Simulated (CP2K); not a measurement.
# BSiHSF2 (SMILES FB1S[SiH]1F): PM6

Aim: the energy difference between two shapes of BSiHSF2 at PM6, from 2 runs. 

The results are computed with CP2K 2026.2.

2 further runs of the same task are left out: 1 that didn't finish, 1 set aside as unsound or not needed.

## (1) Starting point

BSiHSF2: 6 atoms, total charge 0, spin state singlet. As SMILES, `FB1S[SiH]1F`. Geometry: relaxed at GFN2-xTB.

Bond lengths: F1–B2 1.316 Å, B2–S3 1.758 Å, B2–Si4 1.900 Å, S3–Si4 2.291 Å, Si4–F5 1.617 Å, Si4–H6 1.442 Å. Angles: F1–B2–S3 134.7°, F1–B2–Si4 147.9°, S3–B2–Si4 77.5°, B2–S3–Si4 54.0°, B2–Si4–S3 48.5°, B2–Si4–F5 120.1°, S3–Si4–F5 109.4°, B2–Si4–H6 134.3°, S3–Si4–H6 106.8°, F5–Si4–H6 103.5°.

## (2) Energy and gradient at PM6

Contents of calc.inp:

```
&GLOBAL
  PROJECT_NAME calc
  RUN_TYPE ENERGY_FORCE
  PRINT_LEVEL MEDIUM
&END GLOBAL
&FORCE_EVAL
  METHOD Quickstep
  &DFT
    &QS
      METHOD PM6
      EPS_DEFAULT 1.0E-10
      &SE
        &COULOMB
          CUTOFF [angstrom] 50
          RC_RANGE [angstrom] 0
        &END COULOMB
        &EXCHANGE
          CUTOFF [angstrom] 50
          RC_RANGE [angstrom] 0
        &END EXCHANGE
      &END SE
    &END QS
    &POISSON
      PERIODIC NONE
      POISSON_SOLVER ANALYTIC
    &END POISSON
    &SCF
      SCF_GUESS ATOMIC
      EPS_SCF 1.0E-06
      MAX_SCF 30
      &OT
        MINIMIZER DIIS
        PRECONDITIONER FULL_ALL
      &END OT
      &OUTER_SCF
        EPS_SCF 1.0E-06
        MAX_SCF 8
      &END OUTER_SCF
    &END SCF
    &PRINT
      &MOMENTS
        PERIODIC F
        REFERENCE COM
        MAX_MOMENT 1
      &END MOMENTS
      &MO_CUBES
        NLUMO 3
        NHOMO -1
        WRITE_CUBE F
      &END MO_CUBES
      &HIRSHFELD OFF
      &END HIRSHFELD
    &END PRINT
  &END DFT
  &SUBSYS
    &CELL
      ABC 12.6 14.1 12.2
      PERIODIC NONE
    &END CELL
    &COORD
      F      0.233440    -2.415880     0.109620
      B     -0.116620    -1.148830     0.039980
      S     -1.613800    -0.297080    -0.313880
      Si     0.403780     0.673280     0.173640
      F      0.952060     1.458780    -1.128770
      H      0.141140     1.729720     1.119410
    &END COORD
    &TOPOLOGY
      &CENTER_COORDINATES
      &END CENTER_COORDINATES
    &END TOPOLOGY
  &END SUBSYS
  &PRINT
    &FORCES ON
    &END FORCES
  &END PRINT
&END FORCE_EVAL
```

Started as:

```bash
$ OMP_NUM_THREADS=1 cp2k.psmp -i calc.inp -o calc.out
```

The program printed:

```text
CP2K| version string:                                       CP2K version 2026.2
[...]
 GLOBAL| Method name                                                        CP2K
[...]
 GLOBAL| Run type                                                   ENERGY_FORCE
[...]
                             - Atoms:                                          6
[...]
                             - Spherical basis functions:                     31
[...]
 Number of electrons:                                                         28
[...]
     1 OT DIIS     0.15E+00    0.0     0.30109672       -42.5813557335 -4.26E+01
[...]
     7 OT DIIS     0.15E+00    0.0     0.00000030       -46.3175451999 -1.60E-10
  *** SCF run converged in     7 steps ***
  Core-core repulsion energy [eV]:                           1464.94654559245782
  Core Hamiltonian energy [eV]:                             -2080.01545300591351
  Two-electron integral energy [eV]:                        -1290.59118862875084
  Electronic energy [eV]:                                   -2725.31104732028871
  Total energy [eV]:                                        -1260.36450172783111
  Atomic reference energy [eV]:                              1254.63186876696454
  Heat of formation [kcal/mol]:                              -132.19766707077636
[...]
 SE_DIPOLE| Moment [Debye]         -2.11930206      -1.38953853      -2.08609279
 SE_DIPOLE| Derivative [a.u.]       0.00000000       0.00000000       0.00000000
 *** WARNING in qs_scf_post_se.F:140 :: Printing of MO cube files not ***
 *** implemented for Semi-Empirical method.                           ***
 ENERGY| Total FORCE_EVAL ( QS ) energy [hartree]            -46.317545199909269
 FORCES| Atomic forces [hartree/bohr]
 FORCES|   Atom     x               y               z               |f|
 FORCES|      1 -4.63615587E-03 -1.32795324E-03 -1.64823974E-03   5.09647871E-03
 FORCES|      2  1.05169261E-02 -2.80524706E-02  4.79589472E-03   3.03405249E-02
 FORCES|      3  1.60761411E-02  9.67970858E-03  3.61273315E-03   1.91099689E-02
 FORCES|      4 -3.25841975E-02  2.84835852E-02 -2.78214548E-02   5.14497610E-02
 FORCES|      5  3.56316851E-03 -9.59531583E-03  1.00250825E-02   1.43271956E-02
 FORCES|      6  7.06411768E-03  8.12445931E-04  1.10359842E-02   1.31283958E-02
 FORCES| Sum    -3.09648140E-16 -1.24900090E-16 -2.22044605E-16
 FORCES| Total atomic force                                       4.00981059E-16
[...]
```

It took 0.57 s on 1 thread of Arm Neoverse V1, shared host.

## (3) The distorted shape

Contents of run.inp:

```
&GLOBAL
  PROJECT run
  RUN_TYPE ENERGY_FORCE
  PRINT_LEVEL MEDIUM
&END GLOBAL

&FORCE_EVAL
  METHOD Quickstep
  &DFT
    &QS
      METHOD PM6
      EPS_DEFAULT 1.0E-10
      &SE
        &COULOMB
          CUTOFF [angstrom] 50
          RC_RANGE [angstrom] 0
        &END COULOMB
        &EXCHANGE
          CUTOFF [angstrom] 50
          RC_RANGE [angstrom] 0
        &END EXCHANGE
      &END SE
    &END QS
    &POISSON
      PERIODIC NONE
      POISSON_SOLVER ANALYTIC
    &END POISSON
    &SCF
      SCF_GUESS ATOMIC
      EPS_SCF 1.0E-06
      MAX_SCF 30
      &OT
        MINIMIZER DIIS
        PRECONDITIONER FULL_ALL
      &END OT
      &OUTER_SCF
        EPS_SCF 1.0E-06
        MAX_SCF 8
      &END OUTER_SCF
    &END SCF
    &PRINT
      &MOMENTS
        PERIODIC F
        REFERENCE COM
        MAX_MOMENT 1
      &END MOMENTS
      &MO_CUBES
        NLUMO 3
        NHOMO -1
        WRITE_CUBE F
      &END MO_CUBES
      &HIRSHFELD OFF
      &END HIRSHFELD
    &END PRINT
  &END DFT
  &SUBSYS
    &CELL
      ABC 12.8 14.1 12.2
      PERIODIC NONE
    &END CELL
    &COORD
      F      0.233440    -2.415880     0.109620
      B     -0.116620    -1.148830     0.039980
      S     -1.815564    -0.394119    -0.362633
      Si     0.403780     0.673280     0.173640
      F      0.952060     1.458780    -1.128770
      H      0.141140     1.729720     1.119410
    &END COORD
    &TOPOLOGY
      &CENTER_COORDINATES
      &END CENTER_COORDINATES
    &END TOPOLOGY
  &END SUBSYS
  &PRINT
    &FORCES ON
    &END FORCES
  &END PRINT
&END FORCE_EVAL
```

Started as:

```bash
$ OMP_NUM_THREADS=1 cp2k.psmp -i run.inp > run.out 2>&1
```

The program printed:

```text
CP2K| version string:                                       CP2K version 2026.2
[...]
 GLOBAL| Method name                                                        CP2K
[...]
 GLOBAL| Run type                                                   ENERGY_FORCE
[...]
                             - Atoms:                                          6
[...]
                             - Spherical basis functions:                     31
[...]
 Number of electrons:                                                         28
[...]
     1 OT DIIS     0.15E+00    0.0     0.30101891       -42.6008050609 -4.26E+01
[...]
     7 OT DIIS     0.15E+00    0.0     0.00000050       -46.2962654936 -2.68E-10
  *** SCF run converged in     7 steps ***
  Core-core repulsion energy [eV]:                           1438.51439641047205
  Core Hamiltonian energy [eV]:                             -2079.73337028597780
  Two-electron integral energy [eV]:                        -1237.13295518978498
  Electronic energy [eV]:                                   -2698.29984788087040
  Total energy [eV]:                                        -1259.78545147039836
  Atomic reference energy [eV]:                              1254.63186876696454
  Heat of formation [kcal/mol]:                              -118.84444985420470
[...]
 SE_DIPOLE| Moment [Debye]         -3.58182110      -1.68593820      -2.48101667
 SE_DIPOLE| Derivative [a.u.]       0.00000000       0.00000000       0.00000000
 *** WARNING in qs_scf_post_se.F:140 :: Printing of MO cube files not ***
 *** implemented for Semi-Empirical method.                           ***
 ENERGY| Total FORCE_EVAL ( QS ) energy [hartree]            -46.296265493601155
 FORCES| Atomic forces [hartree/bohr]
 FORCES|   Atom     x               y               z               |f|
 FORCES|      1 -3.99939903E-03  3.16922680E-03 -1.34012046E-03   5.27589935E-03
 FORCES|      2 -3.82107846E-02 -1.25352063E-02 -7.40772406E-03   4.08909505E-02
 FORCES|      3  8.00084126E-02 -1.58469496E-03  1.96411716E-02   8.23992292E-02
 FORCES|      4 -4.57803571E-02  2.02610402E-02 -3.07649398E-02   5.87608064E-02
 FORCES|      5  3.30002462E-03 -9.65455583E-03  9.01876811E-03   1.36175912E-02
 FORCES|      6  4.68210356E-03  3.44190063E-04  1.08528446E-02   1.18247536E-02
 FORCES| Sum     1.85615412E-16  1.66533454E-16 -3.60822483E-16
 FORCES| Total atomic force                                       4.38610689E-16
[...]
```

Wall time 0.56 s (1 thread of Arm Neoverse V1, shared host).

## (4) What came out

At PM6:

| quantity | value |
| --- | --- |
| first shape: total energy | -46.31755 Eh |
| first shape: dipole moment | 3.28 D |
| first shape: heat of formation at this unrelaxed shape | -132.2 kcal/mol |
| first shape: largest force on an atom | 2.646 eV/Å |
| distorted shape: total energy | -46.29627 Eh |
| distorted shape: dipole moment | 4.67 D |
| distorted shape: heat of formation at this unrelaxed shape | -118.8 kcal/mol |
| distorted shape: largest force on an atom | 4.237 eV/Å |
| energy change with the atoms displaced | 0.579 eV |

What this shows: With the atoms displaced the energy rises by 0.58 eV (55.9 kJ/mol). The first shape isn't relaxed at this level, so the change isn't measured from a minimum. The largest force (first shape) is 2.65 eV/Å: the shape isn't a stationary point for this species at this level.
